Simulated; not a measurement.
# Sn: a trial structure relaxed, part 3 of 3

Where does Sn go from the start given, alpha-boron type (R-3m, No. 166)?

DFT PBEsol, scalar-relativistic, plane waves, PAW. The steps go on from the part before.

### Step 4. Relaxing cell and atoms

input.yaml reads:

```yaml
crystal:
  lattice:
    - [4.069133645, 2.3493154053, 7.556744947]
    - [-4.069133645, 2.3493154053, 7.556744947]
    - [0.0, -4.6986308106, 7.556744947]
  atoms:
    - { symbol: Sn, position: [0.0251597914, 0.6378145857, 0.0251597914] }
    - { symbol: Sn, position: [0.0251597914, 0.0251597914, 0.6378145857] }
    - { symbol: Sn, position: [0.6378145857, 0.0251597914, 0.0251597914] }
    - { symbol: Sn, position: [0.9748402086, 0.3621854143, 0.9748402086] }
    - { symbol: Sn, position: [0.3621854143, 0.9748402086, 0.9748402086] }
    - { symbol: Sn, position: [0.9748402086, 0.9748402086, 0.3621854143] }
    - { symbol: Sn, position: [0.2359858683, 0.6155018692, 0.2359858683] }
    - { symbol: Sn, position: [0.2359858683, 0.2359858683, 0.6155018692] }
    - { symbol: Sn, position: [0.6155018692, 0.2359858683, 0.2359858683] }
    - { symbol: Sn, position: [0.7640141317, 0.3844981308, 0.7640141317] }
    - { symbol: Sn, position: [0.3844981308, 0.7640141317, 0.7640141317] }
    - { symbol: Sn, position: [0.7640141317, 0.7640141317, 0.3844981308] }
basis:
  ecutwfc: 420
kpoints:
  mp_grid: { grid: [6, 6, 6] }
hamiltonian:
  xc: pbesol
scf:
  occupations: { method: gaussian, width: 0.1 }
output:
  forces: true
  stress: true
  eigenvalues: true
relax:
  adjacent_minimum: "off"
  f_tol: 0.01
  max_steps: 80
  cell: { stress_tol: 0.05 }
```

Output:

```text
Warning: RAYON_NUM_THREADS=1 ignored (pool sized by the plan → 1); use --threads N
Engine: dft, x86_64-unknown-linux-gnu
Pseudopotentials: kind: paw
Pseudopotential: Sn, paw, valence charge 14, recommended cutoff 420 eV (normal), Sn.paw
Functional definition: PBEsol
  exchange = pbesol_x
  correlation = pbesol_c
Crystal: 12 atoms, lattice volume = 433.440 Å³
Basis set: ecut = 420 eV, 8467 PW (Γ), exchange–correlation on 120×120×120 points (8 copies of the dense FFT grid, shifted against one another)
Bands: 101, of which v1, the nominal top of the filled ones, is band 84 counted from 1 (83 counted from 0)
Symmetry: 12 space group operations
Space group: R-3m (ITA 166), of the structure as read, at distance tolerance 7.6e-5 Å
k-points: 32 of 216
Non-local potential: Sn, projectors of the file, l = 0: 2, l = 1: 2, l = 2: 2, l = 3: 2
PAW form: soft (Blöchl's): semilocal exchange-correlation on the pseudo side does not see the compensation charge
PAW frozen core: Sn, regenerated for the run's functional, and the local potential with it (the file was generated under x = pbe(κ = 0.804, μ = 0.2195149727645171), c = pbe(β = 0.06672455060314922))
PAW one-centre angular grid: Sn, 590 points (default); XC on 64 Gauss nodes
Initial density: superposition of atomic densities (neutral atoms: chi_scale 0, normalization atom), corrected by the library's trained network
Initial wavefunctions: pseudopotential atomic-orbital guess
Functional: x = pbesol(κ = 0.804, μ = 0.12345679012345678), c = pbesol(β = 0.046)
SCF iter   1: F=—  HF=-71394.628039 eV  |F-HF|=—  |Δ(HF+E_count)|=         —  Δρ=2.63e-3  dr2=4.40e-2  ethr=1.77e-3  ⟨swp⟩=6.2  Hψ=12508  notcnv=0  defer=4
preconditioner: auto → LDOS  [metal: Δε(μ)=0.043 eV  Ē_g=18.742 eV  σ=0.100 eV  W_gap=0.24  n_scr=88 (ndim 8)  ℏωp=23.1 eV  f_vac=0.127  D(μ)=3.38/eV (n_scr^D=14)  β→1.0]
SCF iter   2: F=—  HF=-71394.614053 eV  |F-HF|=—  |Δ(HF+E_count)|=   1.40e-2  Δρ=1.34e-3  dr2=2.55e-2  ethr=2.62e-5  ⟨swp⟩=2.3  Hψ=6672  notcnv=0  defer=233
SCF iter   3: F=—  HF=-71394.608891 eV  |F-HF|=—  |Δ(HF+E_count)|=   5.16e-3  Δρ=5.76e-4  dr2=3.64e-3  ethr=1.52e-5  ⟨swp⟩=2.0  Hψ=5640  notcnv=0  defer=233
SCF iter   4: F=—  HF=-71394.608147 eV  |F-HF|=—  |Δ(HF+E_count)|=   7.45e-4  Δρ=1.16e-4  dr2=1.53e-4  ethr=2.16e-6  ⟨swp⟩=2.6  Hψ=5678  notcnv=0  defer=233
SCF iter   5: F=—  HF=-71394.608155 eV  |F-HF|=—  |Δ(HF+E_count)|=   8.53e-6  Δρ=3.98e-5  dr2=2.33e-5  ethr=9.08e-8  ⟨swp⟩=2.2  Hψ=5640  notcnv=0  defer=233
SCF iter   6: F=—  HF=-71394.608177 eV  |F-HF|=—  |Δ(HF+E_count)|=   2.22e-5  Δρ=9.43e-6  dr2=6.93e-7  ethr=1.38e-8  ⟨swp⟩=2.0  Hψ=5668  notcnv=0  defer=193
SCF iter   7: F=—  HF=-71394.608178 eV  |F-HF|=—  |Δ(HF+E_count)|=   9.28e-7  Δρ=5.16e-6  dr2=1.72e-7  ethr=5.95e-11  ⟨swp⟩=11.8  Hψ=16048  notcnv=0
SCF iter   8: F=-71394.608178 eV  HF=-71394.608178 eV  |F-HF|=1.91e-9  |Δ(HF+E_count)|=   3.89e-8  Δρ=1.03e-6  dr2=6.00e-9  ethr=5.95e-11  ⟨swp⟩=5.0  Hψ=10309  notcnv=0
SCF 1 converged in 8 iterations: F = -71394.608178 eV  dr2 = 6.00e-9
relax step   1: F+E_penalty+E_count = -71394.60817823 eV  Δ(F+E_penalty+E_count) = +0.000e0 eV  max|allowed force component| = 1.267e-1 eV/Å  Δτ_max = 0.0000 Å  P = +0.036 GPa  Ω = 433.440 Å³  (8 SCF iters, dr2 threshold 1.00e-7 eV, accepted)
[... from here on, the SCF cycles and remarks between the steps are left out ...]
relax step   2: F+E_penalty+E_count = -71394.62294287 eV  Δ(F+E_penalty+E_count) = -1.476e-2 eV  max|allowed force component| = 6.194e-2 eV/Å  Δτ_max = 0.0312 Å  P = -0.015 GPa  Ω = 433.598 Å³  energy of the carried Pulay correction = -2.238e-5 eV  (5 SCF iters, dr2 threshold 1.00e-6 eV, accepted)
relax step   3: F+E_penalty+E_count = -71394.62639765 eV  Δ(F+E_penalty+E_count) = -3.455e-3 eV  max|allowed force component| = 2.064e-2 eV/Å  Δτ_max = 0.0111 Å  P = +0.021 GPa  Ω = 433.780 Å³  energy of the carried Pulay correction = -4.834e-5 eV  (5 SCF iters, dr2 threshold 2.40e-7 eV, accepted)
relax step   4: F+E_penalty+E_count = -71394.63028983 eV  Δ(F+E_penalty+E_count) = -3.892e-3 eV  max|allowed force component| = 1.520e-2 eV/Å  Δτ_max = 0.0114 Å  P = -0.013 GPa  Ω = 433.543 Å³  energy of the carried Pulay correction = -1.463e-5 eV  (6 SCF iters, dr2 threshold 3.65e-8 eV, accepted)
relax step   5: F+E_penalty+E_count = -71394.63110950 eV  Δ(F+E_penalty+E_count) = -8.197e-4 eV  max|allowed force component| = 1.194e-2 eV/Å  Δτ_max = 0.0159 Å  P = +0.087 GPa  Ω = 431.105 Å³  energy of the carried Pulay correction = +3.330e-4 eV  (6 SCF iters, dr2 threshold 1.44e-8 eV, accepted)
relax step   6: F+E_penalty+E_count = -71394.63148229 eV  Δ(F+E_penalty+E_count) = -3.728e-4 eV  max|allowed force component| = 2.046e-3 eV/Å  Δτ_max = 0.0041 Å  P = -0.005 GPa  Ω = 432.682 Å³  energy of the carried Pulay correction = +1.080e-4 eV  (5 SCF iters, dr2 threshold 4.24e-8 eV, accepted)
relax step   7: F+E_penalty+E_count = -71394.63150400 eV  Δ(F+E_penalty+E_count) = -2.171e-5 eV  max|allowed force component| = 2.091e-3 eV/Å  Δτ_max = 0.0000 Å  P = -0.005 GPa  Ω = 432.682 Å³  stress off target by 1.19e-2 GPa  SCF on the basis re-selected at this cell (its energy is not comparable with the rows above)  (5 SCF iters)
basis re-selected at this cell: Δ(F+E_penalty+E_count) = -2.171e-5 eV, ΔP = -0.001 GPa vs the last step (what re-selecting the basis moved, of the pressure what is left beyond the Pulay correction that the steps carried, after the strain that the cell walked since its last selection, with what the two solves' SCF thresholds leave and, on support functions, any second-order correction that the steps lacked; it is no measure of the basis error at this ecutwfc). The dense FFT grid was sized anew with the basis: this SCF ran on 64×64×64 points, the steps before it on 60×60×60, so part of this shift can come from that change (see relax.cell in the input reference). This SCF's stress stands 1.19e-2 GPa from its target on what of the cell is left free (relax.cell.stress_tol is 5.00e-2 GPa) and its largest allowed force component is 2.09e-3 eV/Å (relax.f_tol is 1.00e-2 eV/Å): within both
SCF converged after 5 iterations
Free energy (F): -71394.631504 eV
Harris-Foulkes:  -71394.631504 eV  (|F-HF|=1.46e-11)
Internal energy: -71394.617153 eV  (E = F + TS)
E sigma→0 (E₀):  -71394.624329 eV
Entropy (-TS):   -0.014351 eV (-1.196 meV/atom)
Fermi energy:    7.173163 eV
--- Per-component energies (eV) ---
  E_band       = -1593.802659
  E_kinetic    = 2238.695291
  E_local      = -15392.701727  (includes V_loc(G=0)·N_el)
  E_nonlocal   = -369.775937
  E_hartree    = 8660.895140
  E_xc         = -4551.898136
  E_vxc        = -1162.318244  (∫ρ·V_xc dr)
  E_paw        = -48764.264172  (= ΣΔE_a)
  E_vpaw       = -4229.493106  (= ΣTr[D̂ρ^β])
  E_aug_tail   = -0.000005  (compensation charges beyond the density's cutoff)
  E_ewald      = -13218.985683
  E_core_change = 3.418077  (= ΣΔE_core)
  E_smearing   = -0.014351  (= −TS)
  E_closure    = 0.000000  (closes the sum)
  Σ components = -71394.631504   (vs F -71394.631504, Δ=0.00e0)
--- Forces (eV/Å), atoms counted from 1 ---
  atom   1  Sn    -0.00057732     0.00033332    -0.00116383
  atom   2  Sn    -0.00000000    -0.00066664    -0.00116383
  atom   3  Sn     0.00057732     0.00033332    -0.00116383
  atom   4  Sn     0.00057732    -0.00033332     0.00116383
  atom   5  Sn    -0.00057732    -0.00033332     0.00116383
  atom   6  Sn     0.00000000     0.00066664     0.00116383
  atom   7  Sn    -0.00181059     0.00104535    -0.00027541
  atom   8  Sn    -0.00000000    -0.00209069    -0.00027541
  atom   9  Sn     0.00181059     0.00104535    -0.00027541
  atom  10  Sn     0.00181059    -0.00104535     0.00027541
  atom  11  Sn    -0.00181059    -0.00104535     0.00027541
  atom  12  Sn     0.00000000     0.00209069     0.00027541
  max |Σ_I F_I| component: 7.16e-18 eV/Å
--- Stress (GPa, compression-positive) ---
       -0.002082      -0.000000      -0.000000
       -0.000000      -0.002082      -0.000000
       -0.000000      -0.000000      -0.011894
  P = ⅓ Tr σ = -0.0054 GPa (-0.054 kbar)
--- Band table (eV; the first three rows and the last of 32) ---
  k-point 0: bands = ["-14.4775", "-14.4564", "-14.4564", "-14.4496", "-14.4496", "-14.4473", "-14.4389", "-14.4278", "-14.4216", "-14.4168", "-14.4168", "-14.4056", "-14.4056", "-14.3972", "-14.3903", "-14.3903", "-14.3852", "-14.3835", "-14.3709", "-14.3709", "-14.3689", "-14.3689", "-14.3552", "-14.3552", "-14.3409", "-14.3371", "-14.3371", "-14.3259", "-14.3259", "-14.3231", "-14.3191", "-14.3191", "-14.3181", "-14.2995", "-14.2726", "-14.2726", "-14.2719", "-14.2673", "-14.2371", "-14.2371", "-14.2309", "-14.2292", "-14.2282", "-14.2251", "-14.2251", "-14.2066", "-14.2066", "-14.2001", "-14.2001", "-14.1924", "-14.1924", "-14.1913", "-14.1913", "-14.1844", "-14.1844", "-14.1783", "-14.1677", "-14.1677", "-14.1565", "-14.0835", "-3.5288", "-1.5691", "-0.9964", "-0.9964", "-0.9543", "-0.1616", "-0.1616", "-0.0303", "0.4453", "0.4453", "2.6800", "2.9158", "2.9158", "3.8812", "4.4685", "4.4685", "4.7986", "4.7986", "5.1267", "6.3523", "6.7372", "7.3446", "7.3446", "7.4478", "7.7178", "7.7178", "7.8034", "7.8034", "8.2634", "8.4273", "9.1553", "9.6214", "9.8191", "9.8191", "9.9118", "9.9118", "9.9878", "9.9878", "10.3045", "10.5422", "10.5422"]
[... 3 lines left out ...]
--- Relaxed structure (6 steps of the walk, 6 accepted, 1 SCFs on fresh bases) ---
  F+E_penalty+E_count = -71394.63150400 eV   max|allowed force component| = 2.091e-3 eV/Å   (the final SCF, on the basis selected at the relaxed cell)
  cell:  # Å, volume = 432.6816 Å³
    - [4.012740123160854, 2.3167565902949314, 7.75703546352988]
    - [-4.012740123160854, 2.3167565902949314, 7.75703546352988]
    - [8.657412962502027e-34, -4.633513180589864, 7.75703546352988]
  atoms:
    - { symbol: Sn, position: [0.025111291495790916, 0.6349205568815796, 0.02511129149579097] }
    - { symbol: Sn, position: [0.025111291495790944, 0.025111291495790944, 0.6349205568815796] }
    - { symbol: Sn, position: [0.6349205568815796, 0.025111291495790916, 0.02511129149579097] }
    - { symbol: Sn, position: [0.9748887085042091, 0.3650794431184206, 0.9748887085042091] }
    - { symbol: Sn, position: [0.3650794431184206, 0.9748887085042091, 0.9748887085042091] }
    - { symbol: Sn, position: [0.9748887085042091, 0.9748887085042091, 0.36507944311842055] }
    - { symbol: Sn, position: [0.23402666547736034, 0.6150630659650868, 0.2340266654773604] }
    - { symbol: Sn, position: [0.23402666547736037, 0.23402666547736037, 0.6150630659650868] }
    - { symbol: Sn, position: [0.6150630659650868, 0.23402666547736034, 0.2340266654773604] }
    - { symbol: Sn, position: [0.7659733345226397, 0.38493693403491325, 0.7659733345226397] }
    - { symbol: Sn, position: [0.38493693403491325, 0.7659733345226397, 0.7659733345226397] }
    - { symbol: Sn, position: [0.7659733345226396, 0.7659733345226396, 0.38493693403491336] }
```

It took 5.8 min on 1 thread of an x86-64 CPU, shared host; peak memory 1.4 GiB.

Step by step:

```
step  energy from step 1 (eV/cell)  largest force component (eV/Å)  pressure (GPa)  volume (Å³)
   1                        0.0000                          0.1267            0.04       433.44
   2                       -0.0148                          0.0619           -0.01       433.60
   3                       -0.0182                          0.0206            0.02       433.78
   4                       -0.0221                          0.0152           -0.01       433.54
   5                       -0.0229                          0.0119            0.09       431.11
   6                       -0.0233                          0.0020            0.00       432.68
   7                       -0.0233                          0.0021           -0.01       432.68
```

Step 1 is the start. Step 7 repeats the geometry before it on a plane-wave basis chosen anew for that cell, so its energy need not be comparable with the rows above.

Lengths and angles in the start's conventional setting:

|  | before | after | change |
| --- | --- | --- | --- |
| a (Å) | 8.138 | 8.025 | -1.4 % |
| b (Å) | 8.138 | 8.025 | -1.4 % |
| c (Å) | 22.670 | 23.271 | +2.7 % |
| volume (Å³/atom) | 36.12 | 36.06 | -0.2 % |
| shortest distance (Å) | 3.034 | 3.047 | +0.4 % |
| space group (0.01 Å) | R-3m | R-3m | same |

The run keeps the 12 symmetry operations of the start, so it could not have lowered the symmetry.

### Step 5. Results

What follows sums up all 3 parts. Changes of volume or cell count from the first structure of part 1.

```
           quantity                                                                        value
cell (conventional)  a = 8.025 Å, b = 8.025 Å, c = 23.271 Å, α = 90.00°, β = 90.00°, γ = 120.00°
        space group                                                               R-3m (No. 166)
             volume                                                                36.06 Å³/atom
    gap on the mesh                                                                 none (metal)
```

In words: The space group stayed R-3m, and from the first guess the volume went from 37.73 to 36.06 Å³/atom.
